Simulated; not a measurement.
# GdOsS3: from a guess to a relaxed structure, part 2 of 3

Aim: relax a trial structure of GdOsS3 and see where it ends.

DFT PBE, scalar-relativistic, plane waves, PAW. The steps go on from the part before.

## Step 3: Coarse relaxation

input.yaml: that of step 2 with these lines changed.

```diff
@@ -27 +27,6 @@
   spin_polarized: true
+relax:
+  adjacent_minimum: "off"
+  f_tol: 0.04
+  max_steps: 70
+  cell: { stress_tol: 0.4 }
```

The run is started by

```
> dft run input.yaml --threads 1 --pin off --max-ram 2560MiB --backend cpu --events-out ev --progress --plain --runs-dir out
```

The log of the run:

```text
Warning: RAYON_NUM_THREADS=1 ignored (pool sized by the plan → 1); use --threads N
Gd: projections on atomic orbitals take those of the free atom [Kr 4d10] 4f7 5s2 5p6 5d1 6s2, of charge +0.00 (hamiltonian.pseudopotentials.projection_atoms); the dataset's partial waves leave at most 2.5e-4 of an orbital's norm unspanned inside its sphere
Engine: dft, aarch64-unknown-linux-gnu
Pseudopotentials: kind: paw
Pseudopotential: Gd, paw, valence charge 18, recommended cutoff 420 eV (normal), Gd.paw
Pseudopotential: Os, paw, valence charge 16, recommended cutoff 420 eV (normal), Os.paw
Pseudopotential: S, paw, valence charge 6, recommended cutoff 420 eV (normal), S.paw
Functional definition: PBE
  parameter kappa = 0.804
  parameter beta = 0.06672455060314922
  exchange = pbe_x(kappa = kappa, mu = beta*pi^2/3)
  correlation = pbe_c(beta = beta)
Crystal: 5 atoms, lattice volume = 134.260 Å³
Basis set: ecut = 420 eV, 2637 PW (Γ), exchange–correlation on 60×60×108 points (8 copies of the dense FFT grid, shifted against one another)
Bands: 36, of which v1, the nominal top of the filled ones, is band 26 counted from 1 (25 counted from 0)
Symmetry: 12 space group operations
Space group: P-6m2 (ITA 187), of the structure as read, at distance tolerance 5.1e-5 Å
Magnetic group: BNS 187.209 (UNI 1439), of the structure as read, at distance tolerance 5.1e-5 Å
k-points: 14 of 72 (time reversal used)
Non-local potential: Gd, projectors of the file, l = 0: 3, l = 1: 2, l = 2: 2, l = 3: 3
Non-local potential: Os, projectors of the file, l = 0: 3, l = 1: 2, l = 2: 2, l = 3: 1
Non-local potential: S, projectors of the file, l = 0: 2, l = 1: 2, l = 2: 2
PAW form: soft (Blöchl's): semilocal exchange-correlation on the pseudo side does not see the compensation charge
PAW one-centre angular grid: Gd, 590 points (default); XC on 64 Gauss nodes
PAW one-centre angular grid: Os, 590 points (default); XC on 64 Gauss nodes
PAW one-centre angular grid: S, 110 points (default); XC on 64 Gauss nodes
Initial density: superposition of atomic densities (chi_scale 0.1, normalization cell, long waves kept (reshape's long-wave potential 0.39 eV rms))
Starting moments: Σ|m| = 8 μB on 2 of 5 sites
Initial wavefunctions: pseudopotential atomic-orbital guess
Functional: x = pbe(κ = 0.804, μ = 0.2195149727645171), c = pbe(β = 0.06672455060314922)
SCF iter   1: F=—  HF=-23450.972194 eV  |F-HF|=—  |Δ(HF+E_count)|=         —  Δρ=3.97e-1 (↑1.53e-1 ↓3.97e-1)  dr2=8.67e2  dr2_m=2.52e1  M=1.483 μB ∫|m|=1.719 μB  β_m=0.30  ethr=3.10e-3  ⟨swp⟩=5.9  Hψ=4408  notcnv=0
preconditioner: auto → Kerker (q_TF=auto, 2.329 Å⁻¹)  [metal: Δε(μ)=0.005 eV  Ē_g=8.010 eV  σ=0.100 eV  W_gap=0.03  n_scr=34 (ndim 8)  ℏωp=19.2 eV  f_vac=0.018  D(μ)=5.08/eV (n_scr^D=36)]
spin=Collinear: Kerker preconditioning applied to the charge; magnetization (m = ρ↑ − ρ↓) channel mixes plain (no charge-response kernel on spin).
SCF iter   2: F=—  HF=-23538.795920 eV  |F-HF|=—  |Δ(HF+E_count)|=    8.78e1  Δρ=4.37e-1 (↑4.37e-1 ↓2.60e-1)  dr2=7.37e2  dr2_m=1.22e1  M=1.029 μB ∫|m|=1.150 μB  β_m=0.30  ethr=3.10e-3  ⟨swp⟩=8.7  Hψ=3848  notcnv=0  defer=89
SCF iter   3: F=—  HF=-23420.469026 eV  |F-HF|=—  |Δ(HF+E_count)|=    1.18e2  Δρ=2.04e-1 (↑2.04e-1 ↓2.01e-1)  dr2=2.08e2  dr2_m=7.42e-1  M=2.534 μB ∫|m|=2.959 μB  β_m=0.30  ethr=3.10e-3  ⟨swp⟩=5.3  Hψ=3268  notcnv=0  defer=51
SCF iter   4: F=—  HF=-24013.605875 eV  |F-HF|=—  |Δ(HF+E_count)|=    5.93e2  Δρ=5.75e-1 (↑4.75e-1 ↓5.75e-1)  dr2=2.63e3  dr2_m=3.65e0  M=0.734 μB ∫|m|=0.748 μB  β_m=0.30  ethr=3.10e-3  ⟨swp⟩=5.9  Hψ=5742  notcnv=0  defer=44
SCF iter   5: F=—  HF=-23578.922208 eV  |F-HF|=—  |Δ(HF+E_count)|=    4.35e2  Δρ=4.16e-1 (↑3.68e-1 ↓4.16e-1)  dr2=9.51e2  dr2_m=1.17e0  M=0.122 μB ∫|m|=0.309 μB  β_m=0.30  ethr=3.10e-3  ⟨swp⟩=6.5  Hψ=4370  notcnv=0  defer=68
SCF iter   6: F=—  HF=-23434.792215 eV  |F-HF|=—  |Δ(HF+E_count)|=    1.44e2  Δρ=2.98e-1 (↑2.72e-1 ↓2.98e-1)  dr2=5.93e2  dr2_m=3.86e-1  M=0.203 μB ∫|m|=0.273 μB  β_m=0.30  ethr=3.10e-3  ⟨swp⟩=7.4  Hψ=4473  notcnv=0  defer=74
SCF iter   7: F=—  HF=-23435.013545 eV  |F-HF|=—  |Δ(HF+E_count)|=   2.21e-1  Δρ=2.92e-1 (↑2.77e-1 ↓2.92e-1)  dr2=5.91e2  dr2_m=1.54e-1  M=0.148 μB ∫|m|=0.221 μB  β_m=0.30  ethr=3.10e-3  ⟨swp⟩=1.1  Hψ=1236  notcnv=0  defer=68
SCF iter   8: F=—  HF=-23445.115530 eV  |F-HF|=—  |Δ(HF+E_count)|=    1.01e1  Δρ=3.17e-1 (↑3.17e-1 ↓3.08e-1)  dr2=6.09e2  dr2_m=5.79e-2  M=0.361 μB ∫|m|=0.390 μB  β_m=0.30  ethr=3.10e-3  ⟨swp⟩=10.8  Hψ=4589  notcnv=0  defer=121
SCF iter   9: F=—  HF=-23434.777669 eV  |F-HF|=—  |Δ(HF+E_count)|=    1.03e1  Δρ=2.75e-1 (↑2.67e-1 ↓2.75e-1)  dr2=5.48e2  dr2_m=3.77e-2  M=0.123 μB ∫|m|=0.167 μB  β_m=0.30  ethr=3.10e-3  ⟨swp⟩=5.4  Hψ=3873  notcnv=0  defer=61
SCF iter  10: F=—  HF=-23454.715149 eV  |F-HF|=—  |Δ(HF+E_count)|=    1.99e1  Δρ=3.16e-1 (↑3.16e-1 ↓3.11e-1)  dr2=6.37e2  dr2_m=1.59e-2  M=0.229 μB ∫|m|=0.240 μB  β_m=0.30  ethr=3.10e-3  ⟨swp⟩=10.0  Hψ=3896  notcnv=0  defer=123
SCF iter  11: F=—  HF=-23407.945904 eV  |F-HF|=—  |Δ(HF+E_count)|=    4.68e1  Δρ=1.26e-1 (↑3.06e-2 ↓1.26e-1)  dr2=2.42e1  dr2_m=6.66e0  M=2.090 μB ∫|m|=2.122 μB  β_m=0.30  ethr=3.10e-3  ⟨swp⟩=6.1  Hψ=3063  notcnv=1  defer=65
SCF iter  12: F=—  HF=-23409.603044 eV  |F-HF|=—  |Δ(HF+E_count)|=    1.66e0  Δρ=1.62e-1 (↑1.62e-1 ↓8.65e-2)  dr2=1.11e2  dr2_m=2.20e0  M=1.781 μB ∫|m|=1.870 μB  β_m=0.30  ethr=3.10e-3  ⟨swp⟩=3.6  Hψ=2265  notcnv=0  defer=41
SCF iter  13: F=—  HF=-23409.319391 eV  |F-HF|=—  |Δ(HF+E_count)|=   2.84e-1  Δρ=1.89e-1 (↑1.89e-1 ↓2.18e-2)  dr2=7.38e1  dr2_m=1.04e1  M=3.569 μB ∫|m|=3.592 μB  β_m=1.00  ethr=3.10e-3  ⟨swp⟩=2.0  Hψ=1355  notcnv=0  defer=45
SCF iter  14: F=—  HF=-23409.295221 eV  |F-HF|=—  |Δ(HF+E_count)|=   2.42e-2  Δρ=1.25e-1 (↑1.25e-1 ↓6.76e-2)  dr2=5.41e0  dr2_m=1.13e1  M=5.251 μB ∫|m|=5.352 μB  β_m=0.30  ethr=3.10e-3  ⟨swp⟩=2.5  Hψ=1856  notcnv=0  defer=45
SCF iter  15: F=—  HF=-23412.878645 eV  |F-HF|=—  |Δ(HF+E_count)|=    3.58e0  Δρ=1.50e-1 (↑9.13e-2 ↓1.50e-1)  dr2=1.05e2  dr2_m=1.37e0  M=4.312 μB ∫|m|=4.644 μB  β_m=0.30  ethr=3.10e-3  ⟨swp⟩=4.8  Hψ=2464  notcnv=0  defer=47
Mixer restart at iter 15: flushing history
spin-set hold released at iteration 15 (site moments' squared step at or under half its running peak, from the soft ceiling on): the magnetisation degrees of freedom join the quasi-Newton model from the next iteration; the mixer history was flushed
SCF iter  16: F=—  HF=-23460.233804 eV  |F-HF|=—  |Δ(HF+E_count)|=    4.74e1  Δρ=4.20e-1 (↑1.69e-1 ↓4.20e-1)  dr2=6.52e2  dr2_m=2.07e1  M=0.025 μB ∫|m|=0.292 μB  β_m=0.18  ethr=3.10e-3  ⟨swp⟩=5.5  Hψ=3377  notcnv=0  defer=43  recentre
SCF iter  17: F=—  HF=-23410.528200 eV  |F-HF|=—  |Δ(HF+E_count)|=    4.97e1  Δρ=9.47e-2 (↑8.75e-2 ↓9.47e-2)  dr2=2.54e-1  dr2_m=1.02e1  M=5.728 μB ∫|m|=6.091 μB  β_m=0.18  ethr=3.10e-3  ⟨swp⟩=5.0  Hψ=2946  notcnv=0  defer=60
SCF iter  18: F=—  HF=-23410.702084 eV  |F-HF|=—  |Δ(HF+E_count)|=   1.74e-1  Δρ=9.87e-2 (↑8.28e-2 ↓9.87e-2)  dr2=6.74e-1  dr2_m=1.01e1  M=5.795 μB ∫|m|=6.244 μB  β_m=0.01  ethr=4.88e-4  ⟨swp⟩=2.5  Hψ=1422  notcnv=0  defer=46
SCF iter  19: F=—  HF=-23411.159591 eV  |F-HF|=—  |Δ(HF+E_count)|=   4.58e-1  Δρ=9.42e-2 (↑9.42e-2 ↓4.22e-2)  dr2=6.52e0  dr2_m=5.52e0  M=5.375 μB ∫|m|=5.635 μB  β_m=0.00  ethr=4.88e-4  ⟨swp⟩=3.0  Hψ=1995  notcnv=0  defer=46
SCF iter  20: F=—  HF=-23411.325409 eV  |F-HF|=—  |Δ(HF+E_count)|=   1.66e-1  Δρ=9.13e-2 (↑9.13e-2 ↓3.72e-2)  dr2=7.12e0  dr2_m=4.84e0  M=5.377 μB ∫|m|=5.647 μB  β_m=0.00  ethr=4.88e-4  ⟨swp⟩=1.8  Hψ=1214  notcnv=0  defer=45
SCF iter  21: F=—  HF=-23411.889783 eV  |F-HF|=—  |Δ(HF+E_count)|=   5.64e-1  Δρ=8.12e-2 (↑8.12e-2 ↓2.62e-2)  dr2=9.27e0  dr2_m=3.11e0  M=5.310 μB ∫|m|=5.797 μB  β_m=0.03  ethr=4.88e-4  ⟨swp⟩=3.0  Hψ=1939  notcnv=0  defer=45
SCF iter  22: F=—  HF=-23412.306668 eV  |F-HF|=—  |Δ(HF+E_count)|=   4.17e-1  Δρ=6.98e-2 (↑6.98e-2 ↓3.10e-2)  dr2=8.47e0  dr2_m=2.52e0  M=5.367 μB ∫|m|=6.296 μB  β_m=0.04  ethr=4.88e-4  ⟨swp⟩=4.0  Hψ=2238  notcnv=0  defer=45
SCF iter  23: F=—  HF=-23411.870231 eV  |F-HF|=—  |Δ(HF+E_count)|=   4.36e-1  Δρ=9.03e-2 (↑9.03e-2 ↓4.10e-2)  dr2=1.05e1  dr2_m=4.67e0  M=5.234 μB ∫|m|=6.067 μB  β_m=0.01  ethr=4.88e-4  ⟨swp⟩=2.2  Hψ=1345  notcnv=0  defer=44
SCF iter  24: F=—  HF=-23412.488709 eV  |F-HF|=—  |Δ(HF+E_count)|=   6.18e-1  Δρ=7.66e-2 (↑7.66e-2 ↓4.14e-2)  dr2=6.71e0  dr2_m=2.93e0  M=5.421 μB ∫|m|=5.849 μB  β_m=0.03  ethr=4.88e-4  ⟨swp⟩=4.3  Hψ=2372  notcnv=0  defer=44
SCF iter  25: F=—  HF=-23412.469940 eV  |F-HF|=—  |Δ(HF+E_count)|=   1.88e-2  Δρ=4.09e-2 (↑2.71e-2 ↓4.09e-2)  dr2=3.96e-1  dr2_m=1.40e0  M=5.963 μB ∫|m|=7.049 μB  β_m=0.14  ethr=4.88e-4  ⟨swp⟩=4.1  Hψ=2428  notcnv=0  defer=48
SCF iter  26: F=—  HF=-23412.665097 eV  |F-HF|=—  |Δ(HF+E_count)|=   1.95e-1  Δρ=1.02e-2 (↑1.02e-2 ↓4.62e-3)  dr2=2.39e-1  dr2_m=2.49e-2  M=5.996 μB ∫|m|=7.372 μB  β_m=0.34  ethr=4.88e-4  ⟨swp⟩=3.2  Hψ=2014  notcnv=0  defer=40
SCF iter  27: F=—  HF=-23412.634104 eV  |F-HF|=—  |Δ(HF+E_count)|=   3.10e-2  Δρ=8.14e-3 (↑4.41e-3 ↓8.14e-3)  dr2=1.76e-1  dr2_m=3.23e-2  M=5.971 μB ∫|m|=7.372 μB  β_m=0.55  ethr=4.60e-4  ⟨swp⟩=2.5  Hψ=1305  notcnv=0  defer=40
SCF iter  28: F=—  HF=-23412.636201 eV  |F-HF|=—  |Δ(HF+E_count)|=   2.10e-3  Δρ=7.36e-3 (↑1.74e-3 ↓7.36e-3)  dr2=1.30e-1  dr2_m=1.77e-2  M=5.935 μB ∫|m|=7.458 μB  β_m=0.52  ethr=3.38e-4  ⟨swp⟩=1.9  Hψ=1333  notcnv=0  defer=40
SCF iter  29: F=—  HF=-23412.630575 eV  |F-HF|=—  |Δ(HF+E_count)|=   5.63e-3  Δρ=5.08e-3 (↑8.03e-4 ↓5.08e-3)  dr2=4.63e-2  dr2_m=1.01e-2  M=5.906 μB ∫|m|=7.486 μB  β_m=0.74  ethr=2.50e-4  ⟨swp⟩=2.3  Hψ=1169  notcnv=0  defer=40
SCF iter  30: F=—  HF=-23412.629591 eV  |F-HF|=—  |Δ(HF+E_count)|=   9.83e-4  Δρ=7.69e-4 (↑6.74e-4 ↓7.69e-4)  dr2=1.07e-3  dr2_m=3.92e-4  M=5.869 μB ∫|m|=7.531 μB  β_m=0.87  ethr=8.91e-5  ⟨swp⟩=1.9  Hψ=1199  notcnv=0  defer=40
SCF iter  31: F=—  HF=-23412.630328 eV  |F-HF|=—  |Δ(HF+E_count)|=   7.37e-4  Δρ=6.80e-4 (↑5.72e-4 ↓6.80e-4)  dr2=4.44e-3  dr2_m=9.47e-5  M=5.850 μB ∫|m|=7.544 μB  β_m=0.87  ethr=2.05e-6  ⟨swp⟩=2.6  Hψ=1793  notcnv=0  defer=40
SCF iter  32: F=—  HF=-23412.630100 eV  |F-HF|=—  |Δ(HF+E_count)|=   2.29e-4  Δρ=2.53e-4 (↑2.07e-4 ↓2.53e-4)  dr2=4.55e-4  dr2_m=3.24e-5  M=5.852 μB ∫|m|=7.554 μB  β_m=0.79  ethr=2.05e-6  ⟨swp⟩=2.0  Hψ=1243  notcnv=0  defer=40
SCF iter  33: F=—  HF=-23412.630037 eV  |F-HF|=—  |Δ(HF+E_count)|=   6.30e-5  Δρ=7.66e-5 (↑7.33e-5 ↓7.66e-5)  dr2=3.09e-5  dr2_m=4.30e-6  M=5.852 μB ∫|m|=7.552 μB  β_m=0.89  ethr=8.75e-7  ⟨swp⟩=1.1  Hψ=1011  notcnv=0  defer=40
SCF iter  34: F=—  HF=-23412.629979 eV  |F-HF|=—  |Δ(HF+E_count)|=   5.75e-5  Δρ=3.86e-5 (↑2.57e-5 ↓3.86e-5)  dr2=1.54e-5  dr2_m=1.01e-7  M=5.854 μB ∫|m|=7.550 μB  β_m=0.95  ethr=5.94e-8  ⟨swp⟩=2.2  Hψ=1484  notcnv=0  defer=40
SCF iter  35: F=—  HF=-23412.629979 eV  |F-HF|=—  |Δ(HF+E_count)|=   4.35e-8  Δρ=1.18e-5 (↑9.85e-6 ↓1.18e-5)  dr2=6.88e-7  dr2_m=5.00e-8  M=5.855 μB ∫|m|=7.549 μB  β_m=0.97  ethr=2.96e-8  ⟨swp⟩=1.1  Hψ=972  notcnv=0  defer=40
SCF iter  36: F=—  HF=-23412.629979 eV  |F-HF|=—  |Δ(HF+E_count)|=   2.56e-7  Δρ=6.16e-6 (↑4.67e-6 ↓6.16e-6)  dr2=2.44e-7  dr2_m=2.15e-9  M=5.855 μB ∫|m|=7.549 μB  β_m=0.99  ethr=1.32e-9  ⟨swp⟩=2.2  Hψ=1483  notcnv=0  defer=40
SCF iter  37: F=-23412.629980 eV  HF=-23412.629980 eV  |F-HF|=1.43e-8  |Δ(HF+E_count)|=   8.63e-8  Δρ=2.97e-6 (↑1.71e-6 ↓2.97e-6)  dr2=4.00e-8  dr2_m=8.84e-10  M=5.855 μB ∫|m|=7.549 μB  ethr=1.92e-10  ⟨swp⟩=12.8  Hψ=6236  notcnv=0
SCF 1 converged in 37 iterations: F = -23412.629980 eV  dr2 = 4.00e-8
relax step   1: F+E_penalty+E_count = -23412.62997953 eV  Δ(F+E_penalty+E_count) = +0.000e0 eV  max|allowed force component| = 1.230e1 eV/Å  Δτ_max = 0.0000 Å  P = +28.926 GPa  Ω = 134.260 Å³  (37 SCF iters, dr2 threshold 1.00e-7 eV, accepted)
[... from here on, the SCF cycles and remarks between the steps are left out ...]
relax step   2: F+E_penalty+E_count = -23417.55556926 eV  Δ(F+E_penalty+E_count) = -4.926e0 eV  max|allowed force component| = 2.593e0 eV/Å  Δτ_max = 0.1117 Å  P = +18.604 GPa  Ω = 139.559 Å³  energy of the carried Pulay correction = -1.012e-3 eV  (13 SCF iters, dr2 threshold 5.00e-7 eV, accepted)
relax step   3: F+E_penalty+E_count = -23419.98380465 eV  Δ(F+E_penalty+E_count) = -2.428e0 eV  max|allowed force component| = 2.297e0 eV/Å  Δτ_max = 0.0137 Å  P = +11.059 GPa  Ω = 144.007 Å³  energy of the carried Pulay correction = -1.831e-3 eV  (12 SCF iters, dr2 threshold 5.00e-7 eV, accepted)
relax step   4: F+E_penalty+E_count = -23421.62330239 eV  Δ(F+E_penalty+E_count) = -1.639e0 eV  max|allowed force component| = 3.701e-1 eV/Å  Δτ_max = 0.0380 Å  P = +3.695 GPa  Ω = 146.027 Å³  energy of the carried Pulay correction = -2.195e-3 eV  (13 SCF iters, dr2 threshold 5.00e-7 eV, accepted)
relax step   5: F+E_penalty+E_count = -23422.69522178 eV  Δ(F+E_penalty+E_count) = -1.072e0 eV  max|allowed force component| = 3.357e-1 eV/Å  Δτ_max = 0.0161 Å  P = +0.354 GPa  Ω = 137.173 Å³  energy of the carried Pulay correction = -5.611e-4 eV  (18 SCF iters, dr2 threshold 5.00e-7 eV, accepted)
relax step   6: F+E_penalty+E_count = -23422.98652248 eV  Δ(F+E_penalty+E_count) = -2.913e-1 eV  max|allowed force component| = 3.669e-1 eV/Å  Δτ_max = 0.0038 Å  P = +1.653 GPa  Ω = 126.411 Å³  energy of the carried Pulay correction = +1.574e-3 eV  (16 SCF iters, dr2 threshold 5.00e-7 eV, accepted)
relax step   7: F+E_penalty+E_count = -23423.00172277 eV  Δ(F+E_penalty+E_count) = -1.520e-2 eV  max|allowed force component| = 1.473e-1 eV/Å  Δτ_max = 0.0179 Å  P = -0.499 GPa  Ω = 129.542 Å³  energy of the carried Pulay correction = +9.349e-4 eV  (11 SCF iters, dr2 threshold 5.00e-7 eV, accepted)
relax step   8: F+E_penalty+E_count = -23423.00400166 eV  Δ(F+E_penalty+E_count) = -2.279e-3 eV  max|allowed force component| = 1.593e-3 eV/Å  Δτ_max = 0.0057 Å  P = +0.010 GPa  Ω = 128.975 Å³  energy of the carried Pulay correction = +1.050e-3 eV  (8 SCF iters, dr2 threshold 5.00e-7 eV, accepted)
relax step   9: F+E_penalty+E_count = -23423.05742532 eV  Δ(F+E_penalty+E_count) = -5.342e-2 eV  max|allowed force component| = 8.444e-3 eV/Å  Δτ_max = 0.0000 Å  P = +0.598 GPa  Ω = 128.975 Å³  stress off target by 1.67e0 GPa  SCF on the basis re-selected at this cell (its energy is not comparable with the rows above)  (10 SCF iters)
relax step  10: F+E_penalty+E_count = -23423.06039522 eV  Δ(F+E_penalty+E_count) = -2.970e-3 eV  max|allowed force component| = 4.556e-2 eV/Å  Δτ_max = 0.0038 Å  P = -0.069 GPa  Ω = 129.728 Å³  energy of the carried Pulay correction = -1.086e-4 eV  (8 SCF iters, dr2 threshold 5.00e-7 eV, accepted)
relax step  11: F+E_penalty+E_count = -23423.06057944 eV  Δ(F+E_penalty+E_count) = -1.842e-4 eV  max|allowed force component| = 4.153e-4 eV/Å  Δτ_max = 0.0023 Å  P = +0.001 GPa  Ω = 129.563 Å³  energy of the carried Pulay correction = -8.797e-5 eV  (8 SCF iters, dr2 threshold 1.30e-7 eV, accepted)
relax step  12: F+E_penalty+E_count = -23423.06064221 eV  Δ(F+E_penalty+E_count) = -6.277e-5 eV  max|allowed force component| = 4.606e-4 eV/Å  Δτ_max = 0.0000 Å  P = +0.001 GPa  Ω = 129.563 Å³  stress off target by 8.31e-3 GPa  SCF on the basis re-selected at this cell (its energy is not comparable with the rows above)  (4 SCF iters)
basis re-selected at this cell: Δ(F+E_penalty+E_count) = -6.277e-5 eV, ΔP = +0.000 GPa vs the last step (what re-selecting the basis moved, of the pressure what is left beyond the Pulay correction that the steps carried, after the strain that the cell walked since its last selection, with what the two solves' SCF thresholds leave and, on support functions, any second-order correction that the steps lacked; it is no measure of the basis error at this ecutwfc). This SCF's stress stands 8.31e-3 GPa from its target on what of the cell is left free (relax.cell.stress_tol is 4.00e-1 GPa) and its largest allowed force component is 4.61e-4 eV/Å (relax.f_tol is 4.00e-2 eV/Å): within both
SCF converged after 4 iterations
Magnetization: 6.7004 μB (29.3502 up, 22.6498 down)
Absolute magnetization: 8.4611 μB (∫|ρ↑−ρ↓|, with the PAW one-centre terms)
Spin contamination: 0.7987 ħ² per cell (⟨S²⟩ above its minimum at these occupations)
Per-site moments (μB) at R_I (Å): [(6.913401344091223, 1.0303299567645177), (-0.3459589448547096, 0.937275505491231), (-0.09554639314883069, 0.9618932746161948), (-0.09554639314883062, 0.9618932746161933), (-0.07560576606083334, 0.937275505491231)]
Free energy (F): -23423.060642 eV
Harris-Foulkes:  -23423.060642 eV  (|F-HF|=1.60e-9)
Internal energy: -23423.037640 eV  (E = F + TS)
E sigma→0 (E₀):  -23423.049141 eV
Entropy (-TS):   -0.023002 eV (-4.600 meV/atom)
Fermi energy:    7.695039 eV
--- Per-component energies (eV) ---
  E_band       = -442.074293
  E_kinetic    = 1283.887354
  E_local      = -5187.957914  (includes V_loc(G=0)·N_el)
  E_nonlocal   = 375.193570
  E_hartree    = 2105.860600
  E_xc         = -787.639642
  E_vxc        = -794.363801  (∫ρ·V_xc dr)
  E_paw        = -17263.828819  (= ΣΔE_a)
  E_vpaw       = -330.556816  (= ΣTr[D̂ρ^β])
  E_aug_tail   = -0.000073  (compensation charges beyond the density's cutoff)
  E_ewald      = -3948.552717
  E_smearing   = -0.023002  (= −TS)
  E_closure    = -0.000000  (closes the sum)
  Σ components = -23423.060642   (vs F -23423.060642, Δ=0.00e0)
--- Forces (eV/Å), atoms counted from 1 ---
  atom   1  Gd    -0.00000000     0.00000000     0.00000000
  atom   2  Os     0.00000000     0.00000000    -0.00000000
  atom   3  S      0.00000000    -0.00000000    -0.00046064
  atom   4  S      0.00000000    -0.00000000     0.00046064
  atom   5  S      0.00000000    -0.00000000    -0.00000000
  max |Σ_I F_I| component: 2.20e-16 eV/Å
--- Stress (GPa, compression-positive) ---
       -0.001945       0.000000      -0.000000
        0.000000      -0.001945      -0.000000
       -0.000000      -0.000000       0.008312
  P = ⅓ Tr σ = 0.0015 GPa (0.015 kbar)
--- Band table (eV; the first three rows and the last of 28) ---
  k-point 0 ↑: bands = ["-78.7089", "-38.2723", "-38.0946", "-38.0946", "-37.3744", "-14.8740", "-14.8049", "-14.8049", "-7.0919", "-4.6557", "-4.1136", "1.4148", "1.4148", "2.1147", "3.0535", "3.1345", "3.1668", "3.2598", "3.2598", "3.3728", "3.3728", "4.0546", "4.9184", "4.9184", "5.3312", "6.7608", "7.0644", "7.0644", "7.8464", "7.8464", "8.6931", "9.3044", "9.3044", "11.2815", "11.4738", "11.4738"]
[... 3 lines left out ...]
--- Relaxed structure (10 steps of the walk, 10 accepted, 2 SCFs on fresh bases) ---
  F+E_penalty+E_count = -23423.06064221 eV   max|allowed force component| = 4.606e-4 eV/Å   (the final SCF, on the basis selected at the relaxed cell)
  cell:  # Å, volume = 129.5635 Å³
    - [3.9355364756378535, 1.9030711170545313e-17, -1.924125400256677e-17]
    - [-1.9677682378189267, 3.408274565422659, 9.620627001283387e-18]
    - [-3.385586407794564e-17, 6.883599289617923e-33, 9.659264152148907]
  atoms:
    - { symbol: Gd, position: [-4.736951583038804e-17, 4.440892102636529e-17, 0.5000000000000001] }
    - { symbol: Os, position: [-4.736951583038803e-17, 4.4408921026365286e-17, -2.4931209358677793e-34] }
    - { symbol: S, position: [-4.6682774963931407e-17, 4.440892102636529e-17, 0.24141202137010362] }
    - { symbol: S, position: [-4.805625669684467e-17, 4.440892102636529e-17, 0.7585879786298967] }
    - { symbol: S, position: [0.6666666666666667, 0.3333333333333335, -1.925929944387236e-34] }
--- Löwdin populations: 5 sites ---
  site symbol       q [e]    m [muB]
     0     Gd     17.7372     7.5788
     1     Os     15.4190    -0.4480
     2      S      6.2696    -0.1473
     3      S      6.2696    -0.1473
     4      S      5.9580    -0.1422
  spilling = 0.006665 (of n_electrons = 52.000000)
```

It took 4.1 min on 1 thread of Arm Neoverse V2, shared host; peak memory 0.43 GiB.

The steps of the relaxation:

```csv
step,energy from step 1 (eV/cell),largest force component (eV/Å),pressure (GPa),volume (Å³)
1,0.0000,12.2979,28.93,134.26
2,-4.9256,2.5934,18.60,139.56
3,-7.3538,2.2971,11.06,144.01
4,-8.9933,0.3701,3.69,146.03
5,-10.0652,0.3357,0.35,137.17
6,-10.3565,0.3669,1.65,126.41
7,-10.3717,0.1473,-0.50,129.54
8,-10.3740,0.0016,0.01,128.97
9,-10.4274,0.0084,0.60,128.97
10,-10.4304,0.0456,-0.07,129.73
11,-10.4306,0.0004,0.00,129.56
12,-10.4307,0.0005,0.00,129.56
```

Step 1 is the start. Steps 9, 12 each repeat the geometry before them on a plane-wave basis chosen anew, so the energy can jump there without any move.

|  | before | after | change |
| --- | --- | --- | --- |
| a (Å) | 4.450 | 3.936 | -11.6 % |
| b (Å) | 4.450 | 3.936 | -11.6 % |
| c (Å) | 7.830 | 9.659 | +23.4 % |
| volume (Å³/atom) | 26.85 | 25.91 | -3.5 % |
| shortest distance (Å) | 1.859 | 2.272 | +22.2 % |
| space group (0.01 Å) | P-6m2 | P-6m2 | same |

Forces and stress were held to the start's 12 operations: a distortion of lower symmetry was not tested.

By site:

| atom | moment in the atom's sphere (μB) | Löwdin electrons |
| --- | --- | --- |
| Gd1 | 6.91 | 17.74 |
| Os2 | -0.35 | 15.42 |
| S3 | -0.10 | 6.27 |
| S4 | -0.10 | 6.27 |
| S5 | -0.08 | 5.96 |

The Löwdin counts miss 0.35 of the 52 electrons, which the atomic orbitals do not span, so they are no charges.

[end of part 2 of 3]
